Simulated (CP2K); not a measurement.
# SiSbH4 (SMILES [SiH3][SbH]): IPEA1-xTB

What is the energy change on altering one bond length of SiSbH4 at IPEA1-xTB? 

Program for the calculation: CP2K 2026.2.

7 further runs of the same task are left out: 1 that didn't finish, 6 set aside as unsound or not needed.

### 1 The structure to begin with

SiSbH4: 6 atoms, total charge 0, spin state doublet. As SMILES, `[SiH3][SbH]`. Geometry: a GFN2-xTB relaxation, a rough one for these elements and not checked as a minimum.

Bond lengths: Si1–Sb2 2.537 Å, Si1–H3 1.462 Å, Si1–H4 1.462 Å, Si1–H5 1.462 Å, Sb2–H6 1.722 Å. Angles: Si1–Sb2–H6 89.7°, Sb2–Si1–H3 113.5°, Sb2–Si1–H4 107.4°, Sb2–Si1–H5 113.5°, H3–Si1–H4 107.5°, H3–Si1–H5 107.1°, H4–Si1–H5 107.6°.

### 2 A single-point energy at IPEA1-xTB

Contents of molecule.inp:

```
&FORCE_EVAL
    METHOD QS
    &DFT
        CHARGE 0
        MULTIPLICITY 2
        UNRESTRICTED_KOHN_SHAM T
        &QS
            METHOD XTB
            EPS_DEFAULT 1.0E-10
            &XTB
                GFN_TYPE TBLITE
                &TBLITE
                    METHOD IPEA1
                &END TBLITE
                CHECK_ATOMIC_CHARGES F
            &END XTB
        &END QS
        &POISSON
            PERIODIC NONE
            POISSON_SOLVER ANALYTIC
        &END POISSON
        &SCF
            SCF_GUESS ATOMIC
            EPS_SCF 1.0E-06
            MAX_SCF 150
            ADDED_MOS 4
            &DIAGONALIZATION
                ALGORITHM STANDARD
            &END DIAGONALIZATION
            &MIXING
                METHOD DIRECT_P_MIXING
                ALPHA 0.4
            &END MIXING
            &SMEAR ON
                METHOD FERMI_DIRAC
                ELECTRONIC_TEMPERATURE [K] 300
            &END SMEAR
        &END SCF
        &PRINT
            &MOMENTS
                PERIODIC F
                REFERENCE COM
                MAX_MOMENT 1
            &END MOMENTS
            &MO ON
                ENERGIES T
                OCCUPATION_NUMBERS T
                NDIGITS 6
                &EACH
                    QS_SCF 0
                &END EACH
                ADD_LAST NUMERIC
            &END MO
            &HIRSHFELD OFF
            &END HIRSHFELD
        &END PRINT
    &END DFT
    &SUBSYS
        &CELL
            ABC [angstrom] 13.3 12.4 13.4
            PERIODIC NONE
        &END CELL
        &COORD
            Si    -0.306950    -0.254770    -0.496470
            Sb    -0.128660     0.764800     1.819750
            H      0.415420    -1.518780    -0.633460
            H     -1.721160    -0.528410    -0.745410
            H      0.165860     0.629180    -1.560320
            H      1.575490     0.908000     1.615900
        &END COORD
        &TOPOLOGY
            &CENTER_COORDINATES
            &END CENTER_COORDINATES
        &END TOPOLOGY
    &END SUBSYS
&END FORCE_EVAL

&GLOBAL
    PROJECT molecule
    RUN_TYPE ENERGY
    PRINT_LEVEL MEDIUM
&END GLOBAL
```

Run with:

```console
$ OMP_NUM_THREADS=1 cp2k.psmp -i molecule.inp > molecule.out 2>&1
```

The log of the run:

```text
CP2K| version string:                                       CP2K version 2026.2
[...]
 GLOBAL| Method name                                                        CP2K
[...]
 GLOBAL| Run type                                                         ENERGY
[...]
                             - Atoms:                                          6
[...]
                             - Spherical basis functions:                     26
[...]
 Number of electrons:                                                          7
[...]
  *** SCF run converged in    13 steps ***
[...]
  Fermi energy:                                                -0.35714649174361
[...]
 TB_DIPOLE| Moment [Debye]         -0.06086165       0.82412337       1.93537353
 TB_DIPOLE| Derivative [a.u.]       0.00000000       0.00000000       0.00000000
[...]
 ENERGY| Total FORCE_EVAL ( QS ) energy [hartree]             -6.601912890683521
[...]
```

It took 0.49 s on 1 thread of Arm Neoverse N1, shared host; peak memory 0.14 GiB.

### 3 The distorted shape, same level

Contents of job.inp:

```
&FORCE_EVAL
  METHOD QUICKSTEP
  &DFT
    MULTIPLICITY 2
    UKS T
    &QS
      METHOD XTB
      EPS_DEFAULT 1.0E-10
      &XTB
        GFN_TYPE TBLITE
        &TBLITE
          METHOD IPEA1
        &END
        CHECK_ATOMIC_CHARGES F
      &END
    &END
    &POISSON
      PERIODIC NONE
      POISSON_SOLVER ANALYTIC
    &END
    &SCF
      SCF_GUESS ATOMIC
      EPS_SCF 1.0E-06
      MAX_SCF 150
      ADDED_MOS 4
      &DIAGONALIZATION
        ALGORITHM STANDARD
      &END
      &MIXING
        METHOD DIRECT_P_MIXING
        ALPHA 0.4
      &END
      &SMEAR ON
        METHOD FERMI_DIRAC
        ELECTRONIC_TEMPERATURE [K] 300
      &END
    &END
    &PRINT
      &MOMENTS
        PERIODIC F
        REFERENCE COM
        MAX_MOMENT 1
      &END
      &MO ON
        ENERGIES T
        OCCUPATION_NUMBERS T
        NDIGITS 6
        &EACH
          QS_SCF 0
        &END
        ADD_LAST NUMERIC
      &END
      &HIRSHFELD OFF
      &END
    &END
  &END
  &SUBSYS
    &CELL
      ABC 14.7 12.4 13.4
      PERIODIC NONE
    &END
    &COORD
      Si     1.107273     0.018872    -0.247528
      Sb     1.285563     1.038442     2.068692
      H      1.829643    -1.245138    -0.384518
      H     -1.721160    -0.528410    -0.745410
      H      1.580083     0.902822    -1.311378
      H      2.989713     1.181642     1.864842
    &END
    &TOPOLOGY
      &CENTER_COORDINATES
      &END
    &END
  &END
&END

&GLOBAL
  PROJECT_NAME job
  RUN_TYPE ENERGY
  PRINT_LEVEL MEDIUM
&END
```

Run with:

```console
$ OMP_NUM_THREADS=1 cp2k.psmp job.inp > job.out
```

The log of the run:

```text
CP2K| version string:                                       CP2K version 2026.2
[...]
 GLOBAL| Method name                                                        CP2K
[...]
 GLOBAL| Run type                                                         ENERGY
[...]
                             - Atoms:                                          6
[...]
                             - Spherical basis functions:                     26
[...]
 Number of electrons:                                                          7
[...]
  *** SCF run converged in    20 steps ***
[...]
  Fermi energy:                                                -0.35907328136763
[...]
 TB_DIPOLE| Moment [Debye]          1.73418233       1.22603426       2.37772185
 TB_DIPOLE| Derivative [a.u.]       0.00000000       0.00000000       0.00000000
[...]
 ENERGY| Total FORCE_EVAL ( QS ) energy [hartree]             -6.431852610646176
[...]
```

Wall time 0.51 s (1 thread of Arm Neoverse N1, shared host); peak memory 0.14 GiB.

### 4 Results

At IPEA1-xTB:

```
                                                          quantity        value
                                         first shape: total energy  -6.60191 Eh
            first shape: dipole moment (from atomic charges alone)       2.10 D
                   first shape: HOMO energy (highest over α and β)     -9.98 eV
                    first shape: LUMO energy (lowest over α and β)     -9.46 eV
                                     distorted shape: total energy  -6.43185 Eh
        distorted shape: dipole moment (from atomic charges alone)       3.19 D
               distorted shape: HOMO energy (highest over α and β)    -10.03 eV
                distorted shape: LUMO energy (lowest over α and β)     -9.51 eV
energy change with the Si1–H4 bond stretched from 1.462 to 2.924 Å     4.628 eV
```

**Reading.** With the Si1–H4 bond stretched from 1.462 to 2.924 Å the energy rises by 4.63 eV (446 kJ/mol). The first shape isn't relaxed at this level, so the change isn't measured from a minimum. The dipole (first shape) comes from point charges on the atoms alone, without atomic dipoles, so it is partial. The dipole (distorted shape) comes from point charges on the atoms alone, without atomic dipoles, so it is partial.
